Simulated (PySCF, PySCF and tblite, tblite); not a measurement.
# C₅H₁₁GeN: telling isomers apart by computed NMR

Aim: see whether computed shieldings tell isomers of C₅H₁₁GeN apart.

Programs: PySCF 2.14.0 with density-fitted response routines of our own, and tblite 0.8.0. All values are computed, except where a source is named. Atoms count from 0 throughout.

### Step 1. The molecule as given

18 atoms, charge 0, multiplicity 1; geometry from: UFF geometry. This is the first candidate.

Bonds of the start (Å): C0–C1 1.35, C0–H7 1.08, C0–H8 1.08, C1–C2 1.47, C1–H9 1.09, C2–C3 1.51, C2–N4 1.30, C3–H10 1.10, C3–H11 1.12, C3–H12 1.10, C5–Ge6 1.95, C5–H13 1.11, C5–H14 1.10, Ge6–H15 1.56, Ge6–H16 1.55, Ge6–H17 1.55, N4–C5 1.46.

### Step 2. GFN2-xTB relaxation, isomer A, conformer 1

The job: settings as JSON, then the geometry in Å.

```
{"job": {"xc": "GFN2-xTB", "basis": "xTB", "kind": "relax"}, "charge": 0, "multiplicity": 1}
C     -0.186900    -1.307800     1.591100
C     -1.208700    -0.876700     0.824500
C     -1.106200     0.320300    -0.017100
C     -2.238900     1.317000     0.037800
N     -0.211100     0.483300    -0.939200
C      0.896200    -0.404300    -1.283600
Ge     2.570800     0.347800    -0.613200
H     -0.324400    -2.155500     2.245300
H      0.762200    -0.800600     1.598700
H     -2.170200    -1.368300     0.943100
H     -1.896100     2.311400    -0.283800
H     -2.619800     1.390500     1.089200
H     -3.069700     0.976600    -0.605000
H      0.988200    -0.464900    -2.388100
H      0.742800    -1.425500    -0.901000
H      2.450000     0.724100     0.900500
H      2.904300     1.632100    -1.407500
H      3.708600    -0.693000    -0.803200
```

Command:

```
> OMP_NUM_THREADS=1 python ens_run.py task.json out
```

One launch serves the whole session.

Output:

```text
step      E/eV     max force
  0    -573.82658    2.262
  1    -573.94390    1.187
  2    -574.01288    0.695
  3    -574.04872    0.433
  4    -574.06600    0.386
  5    -574.07660    0.307
  6    -574.08379    0.258
  7    -574.08877    0.278
  8    -574.09232    0.143
  9    -574.09429    0.106
 10    -574.09590    0.094
 11    -574.09707    0.117
 12    -574.09807    0.087
 13    -574.09894    0.078
 14    -574.09962    0.060
 15    -574.10013    0.051
 16    -574.10057    0.069
 17    -574.10105    0.082
 18    -574.10162    0.075
 19    -574.10226    0.070
 20    -574.10293    0.074
 21    -574.10361    0.090
 22    -574.10434    0.098
 23    -574.10520    0.117
 24    -574.10624    0.137
 25    -574.10736    0.104
 26    -574.10842    0.084
 27    -574.10941    0.082
 28    -574.11043    0.122
 29    -574.11161    0.141
 30    -574.11290    0.105
 31    -574.11401    0.070
 32    -574.11492    0.066
 33    -574.11593    0.090
 34    -574.11723    0.110
 35    -574.11857    0.110
 36    -574.11963    0.069
 37    -574.12045    0.072
 38    -574.12132    0.091
 39    -574.12208    0.120
 40    -574.12310    0.099
 41    -574.12389    0.073
 42    -574.12433    0.063
 43    -574.12497    0.070
 44    -574.12573    0.075
 45    -574.12631    0.045
 46    -574.12657    0.034
 47    -574.12657    0.034
 48    -574.12665    0.022
 49    -574.12686    0.024
 50    -574.12691    0.023
 51    -574.12700    0.018
 52    -574.12705    0.021
 53    -574.12711    0.022
 54    -574.12719    0.021
 55    -574.12725    0.022
 56    -574.12730    0.020
 57    -574.12736    0.026
 58    -574.12742    0.023
 59    -574.12748    0.024
 60    -574.12755    0.026
 61    -574.12763    0.025
 62    -574.12773    0.026
 63    -574.12783    0.024
 64    -574.12792    0.026
 65    -574.12800    0.026
 66    -574.12808    0.022
 67    -574.12815    0.019
 68    -574.12821    0.020
 69    -574.12828    0.024
 70    -574.12834    0.023
 71    -574.12841    0.022
 72    -574.12846    0.019
 73    -574.12851    0.017
 74    -574.12856    0.018
 75    -574.12862    0.020
 76    -574.12868    0.016
 77    -574.12873    0.014
 78    -574.12876    0.016
 79    -574.12879    0.017
 80    -574.12882    0.015
 81    -574.12885    0.012
 82    -574.12887    0.011
 83    -574.12889    0.011
 84    -574.12892    0.012
 85    -574.12896    0.015
 86    -574.12900    0.022
 87    -574.12905    0.020
 88    -574.12909    0.015
 89    -574.12912    0.013
 90    -574.12914    0.011
 91    -574.12917    0.012
 92    -574.12919    0.013
 93    -574.12922    0.011
 94    -574.12924    0.008
 95    -574.12925    0.006
 96    -574.12926    0.010
 97    -574.12927    0.013
 98    -574.12928    0.010
 99    -574.12929    0.009
100    -574.12930    0.008
101    -574.12931    0.008
102    -574.12932    0.010
103    -574.12933    0.009
104    -574.12934    0.010
105    -574.12936    0.009
106    -574.12937    0.012
107    -574.12939    0.012
108    -574.12940    0.009
109    -574.12941    0.007
110    -574.12942    0.008
111    -574.12943    0.010
112    -574.12945    0.010
113    -574.12946    0.010
114    -574.12947    0.007
115    -574.12948    0.007
116    -574.12948    0.007
117    -574.12949    0.006
118    -574.12949    0.005
119    -574.12950    0.005
120    -574.12950    0.006
121    -574.12950    0.006
122    -574.12951    0.004
123    -574.12951    0.004
```

The energy fell by 0.303 eV, and the atoms moved 0.24 Å (root mean square).

GFN2-xTB relaxation, isomer A, conformer 2:

The job: settings as JSON, then the geometry in Å.

```
{"job": {"xc": "GFN2-xTB", "basis": "xTB", "kind": "relax"}, "charge": 0, "multiplicity": 1}
C     -1.809400     1.374100     1.107400
C     -0.820800     0.962700     0.324800
C     -0.769700    -0.394800    -0.293900
C     -1.928700    -1.336600    -0.140000
N      0.234700    -0.790700    -1.007200
C      1.456400    -0.046500    -1.302500
Ge     2.642700    -0.046300     0.250700
H     -1.778500     2.374200     1.543100
H     -2.670200     0.752800     1.330100
H     -0.005100     1.648800     0.178800
H     -2.863400    -0.883700    -0.519600
H     -2.057800    -1.601400     0.943600
H     -1.753200    -2.284600    -0.683300
H      1.238000     0.988900    -1.631100
H      1.993000    -0.544000    -2.126900
H      2.982800    -1.512300     0.641600
H      1.955500     0.638900     1.465800
H      3.945000     0.706700    -0.092900
```

Output:

```text
step      E/eV     max force
  0    -573.88223    1.999
  1    -573.98864    0.899
  2    -574.03782    0.749
  3    -574.06724    0.424
  4    -574.08632    0.409
  5    -574.09549    0.263
  6    -574.10270    0.249
  7    -574.10654    0.260
  8    -574.10951    0.154
  9    -574.11107    0.091
 10    -574.11207    0.070
 11    -574.11280    0.080
 12    -574.11343    0.061
 13    -574.11401    0.060
 14    -574.11447    0.054
 15    -574.11482    0.045
 16    -574.11515    0.061
 17    -574.11550    0.072
 18    -574.11581    0.060
 19    -574.11604    0.039
 20    -574.11604    0.039
 21    -574.11615    0.035
 22    -574.11644    0.039
 23    -574.11653    0.041
 24    -574.11678    0.032
 25    -574.11701    0.044
 26    -574.11724    0.042
 27    -574.11743    0.038
 28    -574.11763    0.036
 29    -574.11785    0.046
 30    -574.11814    0.067
 31    -574.11852    0.062
 32    -574.11891    0.048
 33    -574.11931    0.052
 34    -574.11978    0.052
 35    -574.12032    0.066
 36    -574.12086    0.070
 37    -574.12134    0.055
 38    -574.12179    0.062
 39    -574.12228    0.067
 40    -574.12275    0.053
 41    -574.12308    0.034
 42    -574.12326    0.025
 43    -574.12340    0.031
 44    -574.12355    0.036
 45    -574.12369    0.036
 46    -574.12382    0.029
 47    -574.12395    0.026
 48    -574.12410    0.036
 49    -574.12426    0.039
 50    -574.12440    0.033
 51    -574.12451    0.027
 52    -574.12461    0.024
 53    -574.12472    0.036
 54    -574.12483    0.034
 55    -574.12495    0.024
 56    -574.12508    0.029
 57    -574.12520    0.029
 58    -574.12533    0.030
 59    -574.12545    0.030
 60    -574.12558    0.030
 61    -574.12572    0.030
 62    -574.12585    0.030
 63    -574.12597    0.023
 64    -574.12607    0.023
 65    -574.12619    0.030
 66    -574.12635    0.034
 67    -574.12653    0.040
 68    -574.12671    0.040
 69    -574.12689    0.038
 70    -574.12707    0.036
 71    -574.12726    0.038
 72    -574.12742    0.030
 73    -574.12753    0.026
 74    -574.12762    0.029
 75    -574.12771    0.029
 76    -574.12782    0.029
 77    -574.12792    0.025
 78    -574.12798    0.015
 79    -574.12801    0.009
 80    -574.12802    0.008
 81    -574.12804    0.010
 82    -574.12806    0.011
 83    -574.12807    0.010
 84    -574.12809    0.009
 85    -574.12810    0.008
 86    -574.12811    0.014
 87    -574.12813    0.017
 88    -574.12815    0.017
 89    -574.12818    0.013
 90    -574.12822    0.014
 91    -574.12826    0.015
 92    -574.12831    0.021
 93    -574.12836    0.027
 94    -574.12845    0.028
 95    -574.12856    0.028
 96    -574.12868    0.024
 97    -574.12877    0.024
 98    -574.12885    0.025
 99    -574.12896    0.035
100    -574.12913    0.040
101    -574.12931    0.032
102    -574.12943    0.022
103    -574.12952    0.022
104    -574.12963    0.035
105    -574.12980    0.051
106    -574.13005    0.047
107    -574.13028    0.030
108    -574.13034    0.027
109    -574.13043    0.024
110    -574.13060    0.027
111    -574.13073    0.026
112    -574.13084    0.025
113    -574.13091    0.016
114    -574.13096    0.014
115    -574.13099    0.016
116    -574.13102    0.019
117    -574.13105    0.015
118    -574.13108    0.012
119    -574.13110    0.010
120    -574.13112    0.013
121    -574.13113    0.012
122    -574.13116    0.011
123    -574.13118    0.011
124    -574.13122    0.016
125    -574.13125    0.019
126    -574.13129    0.018
127    -574.13134    0.020
128    -574.13139    0.017
129    -574.13142    0.016
130    -574.13145    0.015
131    -574.13147    0.011
132    -574.13150    0.013
133    -574.13152    0.015
134    -574.13155    0.011
135    -574.13156    0.009
136    -574.13157    0.008
137    -574.13158    0.009
138    -574.13160    0.010
139    -574.13162    0.011
140    -574.13163    0.009
141    -574.13164    0.007
142    -574.13164    0.006
143    -574.13165    0.004
144    -574.13165    0.005
145    -574.13165    0.005
146    -574.13166    0.004
147    -574.13166    0.005
148    -574.13166    0.004
149    -574.13167    0.004
150    -574.13167    0.004
```

The energy fell by 0.249 eV, and the atoms moved 0.31 Å (root mean square).

### Step 3. GFN2-xTB relaxation, isomer A, conformer 3

The job: settings as JSON, then the geometry in Å.

```
{"job": {"xc": "GFN2-xTB", "basis": "xTB", "kind": "relax"}, "charge": 0, "multiplicity": 1}
C     -1.616600     1.719900     0.651400
C     -1.711300     0.399100     0.659200
C     -0.965400    -0.464200    -0.287600
C     -1.734400    -1.533000    -1.002000
N      0.321200    -0.431700    -0.414200
C      1.237600     0.455200     0.281500
Ge     3.064100    -0.151100    -0.018800
H     -2.210400     2.312400     1.348800
H     -1.005000     2.239200    -0.068200
H     -2.422400    -0.074000     1.342400
H     -1.794400    -2.438800    -0.343100
H     -1.231400    -1.817500    -1.942200
H     -2.767500    -1.194700    -1.221400
H      1.042600     0.435400     1.373000
H      1.152800     1.498600    -0.103500
H      4.045700     0.783600     0.741900
H      3.372000    -0.126300    -1.530700
H      3.214100    -1.605800     0.521700
```

Output:

```text
step      E/eV     max force
  0    -573.71873    2.079
  1    -573.81494    1.375
  2    -573.87305    0.633
  3    -573.90555    0.425
  4    -573.92503    0.403
  5    -573.93587    0.265
  6    -573.94488    0.371
  7    -573.95125    0.337
  8    -573.95678    0.196
  9    -573.96090    0.135
 10    -573.96382    0.144
 11    -573.96565    0.130
 12    -573.96693    0.099
 13    -573.96822    0.104
 14    -573.96967    0.093
 15    -573.97139    0.108
 16    -573.97343    0.142
 17    -573.97582    0.156
 18    -573.97840    0.136
 19    -573.98095    0.127
 20    -573.98336    0.113
 21    -573.98563    0.124
 22    -573.98794    0.130
 23    -573.99065    0.162
 24    -573.99382    0.197
 25    -573.99700    0.154
 26    -573.99971    0.120
 27    -574.00211    0.106
 28    -574.00450    0.122
 29    -574.00718    0.153
 30    -574.01027    0.136
 31    -574.01348    0.133
 32    -574.01661    0.142
 33    -574.02002    0.165
 34    -574.02434    0.214
 35    -574.02944    0.200
 36    -574.03383    0.127
 37    -574.03642    0.126
 38    -574.03790    0.109
 39    -574.03948    0.130
 40    -574.04171    0.125
 41    -574.04690    0.115
 42    -574.04840    0.101
 43    -574.05058    0.100
 44    -574.05219    0.093
 45    -574.05393    0.108
 46    -574.05513    0.105
 47    -574.05613    0.097
 48    -574.05716    0.091
 49    -574.05845    0.088
 50    -574.06004    0.095
 51    -574.06161    0.087
 52    -574.06274    0.077
 53    -574.06364    0.080
 54    -574.06456    0.066
 55    -574.06554    0.067
 56    -574.06647    0.065
 57    -574.06721    0.064
 58    -574.06787    0.076
 59    -574.06847    0.051
 60    -574.06899    0.049
 61    -574.06932    0.037
 62    -574.06932    0.037
 63    -574.06945    0.035
 64    -574.06980    0.045
 65    -574.06998    0.042
 66    -574.07025    0.049
 67    -574.07053    0.040
 68    -574.07073    0.035
 69    -574.07102    0.047
 70    -574.07128    0.043
 71    -574.07153    0.037
 72    -574.07179    0.041
 73    -574.07216    0.065
 74    -574.07264    0.073
 75    -574.07312    0.055
 76    -574.07348    0.055
 77    -574.07377    0.044
 78    -574.07408    0.066
 79    -574.07449    0.064
 80    -574.07483    0.049
 81    -574.07516    0.055
 82    -574.07551    0.055
 83    -574.07592    0.061
 84    -574.07635    0.079
 85    -574.07673    0.073
 86    -574.07707    0.048
 87    -574.07742    0.047
 88    -574.07778    0.050
 89    -574.07817    0.057
 90    -574.07865    0.063
 91    -574.07923    0.072
 92    -574.07980    0.068
 93    -574.08020    0.042
 94    -574.08047    0.048
 95    -574.08070    0.043
 96    -574.08090    0.039
 97    -574.08103    0.023
 98    -574.08111    0.021
 99    -574.08118    0.024
100    -574.08126    0.031
101    -574.08138    0.026
102    -574.08147    0.020
103    -574.08154    0.023
104    -574.08163    0.039
105    -574.08174    0.041
106    -574.08184    0.027
107    -574.08192    0.022
108    -574.08200    0.023
109    -574.08210    0.036
110    -574.08223    0.039
111    -574.08235    0.027
112    -574.08244    0.029
113    -574.08251    0.031
114    -574.08260    0.030
115    -574.08272    0.027
116    -574.08290    0.033
117    -574.08311    0.037
118    -574.08330    0.037
119    -574.08346    0.035
120    -574.08359    0.030
121    -574.08373    0.030
122    -574.08390    0.029
123    -574.08410    0.039
124    -574.08431    0.036
125    -574.08449    0.037
126    -574.08463    0.032
127    -574.08472    0.040
128    -574.08485    0.032
129    -574.08494    0.022
130    -574.08504    0.025
131    -574.08510    0.022
132    -574.08520    0.025
133    -574.08528    0.026
134    -574.08539    0.022
135    -574.08548    0.019
136    -574.08555    0.023
137    -574.08560    0.020
138    -574.08564    0.018
139    -574.08570    0.022
140    -574.08579    0.035
141    -574.08589    0.040
142    -574.08598    0.031
143    -574.08605    0.025
144    -574.08612    0.021
145    -574.08617    0.022
146    -574.08623    0.021
147    -574.08626    0.013
148    -574.08628    0.013
149    -574.08630    0.013
150    -574.08632    0.009
151    -574.08633    0.007
152    -574.08634    0.005
153    -574.08635    0.004
154    -574.08635    0.005
155    -574.08636    0.005
156    -574.08636    0.005
157    -574.08637    0.005
158    -574.08638    0.005
159    -574.08638    0.005
160    -574.08638    0.005
161    -574.08639    0.005
162    -574.08640    0.006
163    -574.08640    0.007
164    -574.08641    0.009
165    -574.08642    0.010
166    -574.08644    0.012
167    -574.08647    0.013
168    -574.08649    0.013
169    -574.08651    0.011
170    -574.08652    0.008
171    -574.08653    0.009
172    -574.08654    0.009
173    -574.08655    0.012
174    -574.08657    0.012
175    -574.08658    0.008
176    -574.08659    0.006
177    -574.08660    0.006
178    -574.08661    0.006
179    -574.08661    0.005
180    -574.08662    0.005
181    -574.08663    0.006
182    -574.08663    0.005
183    -574.08664    0.006
184    -574.08664    0.005
185    -574.08664    0.006
186    -574.08665    0.006
187    -574.08665    0.005
188    -574.08665    0.002
```

Gain 0.368 eV; displacement 0.59 Å root mean square.

### Step 4. Shieldings, isomer A, conformer 1: KT2/pcSseg-1 in tetrahydrofuran

The job: settings as JSON, then the geometry in Å.

```
{"job": {"xc": "KT2", "basis": "pcSseg-1", "solvent": "tetrahydrofuran", "kind": "nmr", "pop": true}, "charge": 0, "multiplicity": 1}
C     -0.293653    -1.410565     1.564376
C     -1.243581    -0.880568     0.809153
C     -1.069415     0.272526    -0.095204
C     -2.131301     1.327102     0.030085
N     -0.170351     0.447657    -0.968121
C      0.889811    -0.462740    -1.221494
Ge     2.541311     0.441577    -0.602330
H     -0.486762    -2.242918     2.221601
H      0.709737    -1.012516     1.583106
H     -2.253579    -1.271917     0.852695
H     -1.915709     2.146219    -0.649112
H     -2.168076     1.701211     1.052229
H     -3.106475     0.905560    -0.210159
H      0.972975    -0.569790    -2.307688
H      0.763303    -1.459658    -0.779806
H      2.501834     0.694619     0.873008
H      2.690568     1.762930    -1.273398
H      3.760604    -0.382411    -0.890598
```

Output:

```text
coarse grid: 65632 points
cycle   1  E = -2341.4257046647  dE = -4.437e-02  |g| = 7.493e-01  |ddm| = 3.875e+00
cycle   2  E = -2341.3250823787  dE =  1.006e-01  |g| = 9.729e-01  |ddm| = 1.590e+00
cycle   3  E = -2341.4977341295  dE = -1.727e-01  |g| = 2.802e-01  |ddm| = 1.172e+00
cycle   4  E = -2341.5138185327  dE = -1.608e-02  |g| = 1.061e-01  |ddm| = 3.293e-01
cycle   5  E = -2341.5164187732  dE = -2.600e-03  |g| = 1.701e-02  |ddm| = 1.116e-01
cycle   6  E = -2341.5164790474  dE = -6.027e-05  |g| = 7.064e-03  |ddm| = 2.123e-02
cycle   7  E = -2341.5164906874  dE = -1.164e-05  |g| = 2.368e-03  |ddm| = 7.597e-03
cycle   8  E = -2341.5164921550  dE = -1.468e-06  |g| = 6.739e-04  |ddm| = 2.400e-03
final grid: 139168 points
cycle   9  E = -2341.5164331906  dE =  2.387e-07  |g| = 1.331e-03  |ddm| = 3.509e-03
cycle  10  E = -2341.5164311853  dE =  2.005e-06  |g| = 2.993e-03  |ddm| = 3.522e-03
cycle  11  E = -2341.5164336589  dE = -2.474e-06  |g| = 2.731e-04  |ddm| = 2.505e-03
cycle  12  E = -2341.5164336748  dE = -1.593e-08  |g| = 6.442e-05  |ddm| = 2.272e-04
cycle  13  E = -2341.5164336757  dE = -8.895e-10  |g| = 1.955e-05  |ddm| = 8.179e-05
converged SCF energy = -2341.5164336757

GIAO shielding tensors (ppm)
atom      isotropic    diamagn.    paramagn.     s11        s22        s33       span
  0 C       66.095     257.672    -191.577    -31.644     61.902    168.026    199.670
  1 C       58.829     261.314    -202.485    -42.298     73.446    145.338    187.636
  2 C       27.827     256.567    -228.740    -52.773     20.227    116.026    168.800
  3 C      154.440     251.808     -97.368    132.035    142.939    188.344     56.308
  4 N      -59.595     333.388    -392.984   -316.938    -98.761    236.914    553.852
  5 C      140.788     253.266    -112.479    110.645    135.227    176.490     65.845
  6 Ge    1572.092    2760.331   -1188.239   1465.122   1549.913   1701.241    236.120
  7 H       25.739      29.431      -3.692     23.364     25.778     28.074      4.710
  8 H       26.234      34.687      -8.453     23.160     26.298     29.243      6.083
  9 H       25.565      31.621      -6.056     23.415     25.331     27.948      4.533
 10 H       29.816      30.817      -1.002     26.454     28.875     34.117      7.663
 11 H       29.486      30.151      -0.665     26.607     28.130     33.722      7.115
 12 H       29.263      28.924       0.339     26.119     27.761     33.910      7.791
 13 H       27.589      30.197      -2.608     23.432     25.890     33.445     10.013
 14 H       26.990      33.153      -6.163     24.214     26.956     29.801      5.588
 15 H       28.371      30.276      -1.904     21.849     24.406     38.858     17.009
 16 H       27.890      29.712      -1.822     21.834     22.891     38.946     17.112
 17 H       27.783      28.991      -1.208     21.564     22.137     39.647     18.083
```

It took 20 s on 1 thread of AMD EPYC 9R14, shared host; peak memory 0.93 GiB.

In short: HOMO -5.79 eV, LUMO -1.78 eV; dipole 2.18 D.

### Step 5. Single-point energy, isomer A, conformer 1: B3LYP/def2-SVP in tetrahydrofuran

The job, as its differences from that of step 4:

```diff
@@ -1,2 +1,2 @@
-{"job": {"xc": "KT2", "basis": "pcSseg-1", "solvent": "tetrahydrofuran", "kind": "nmr", "pop": true}, "charge": 0, "multiplicity": 1}
+{"job": {"xc": "B3LYP", "basis": "def2-SVP", "solvent": "tetrahydrofuran", "kind": "sp"}, "charge": 0, "multiplicity": 1}
 C     -0.293653    -1.410565     1.564376
```

Output:

```text
coarse grid: 65632 points
cycle   1  E = -2328.3940008063  dE =  5.575e-02  |g| = 5.650e-01  |ddm| = 4.365e+00
cycle   2  E = -2328.3640985660  dE =  2.990e-02  |g| = 6.926e-01  |ddm| = 1.295e+00
cycle   3  E = -2328.4498782292  dE = -8.578e-02  |g| = 1.504e-01  |ddm| = 8.009e-01
cycle   4  E = -2328.4548633262  dE = -4.985e-03  |g| = 3.618e-02  |ddm| = 1.668e-01
cycle   5  E = -2328.4551436909  dE = -2.804e-04  |g| = 6.898e-03  |ddm| = 4.280e-02
cycle   6  E = -2328.4551519987  dE = -8.308e-06  |g| = 2.851e-03  |ddm| = 8.864e-03
final grid: 139168 points
cycle   7  E = -2328.4550810154  dE =  2.307e-06  |g| = 4.135e-03  |ddm| = 6.918e-03
cycle   8  E = -2328.4550738171  dE =  7.198e-06  |g| = 6.638e-03  |ddm| = 9.588e-03
cycle   9  E = -2328.4550854114  dE = -1.159e-05  |g| = 5.514e-04  |ddm| = 6.113e-03
cycle  10  E = -2328.4550854877  dE = -7.624e-08  |g| = 5.711e-05  |ddm| = 5.511e-04
cycle  11  E = -2328.4550854884  dE = -7.508e-10  |g| = 1.753e-05  |ddm| = 6.866e-05
converged SCF energy = -2328.4550854884
```

Run time: 8.4 s. Hardware: 1 thread of AMD EPYC 9R14, shared host; peak memory 0.83 GiB.

In short: HOMO -6.62 eV, LUMO -0.85 eV; dipole 2.25 D.

(Part 1 of 4 ends here.)
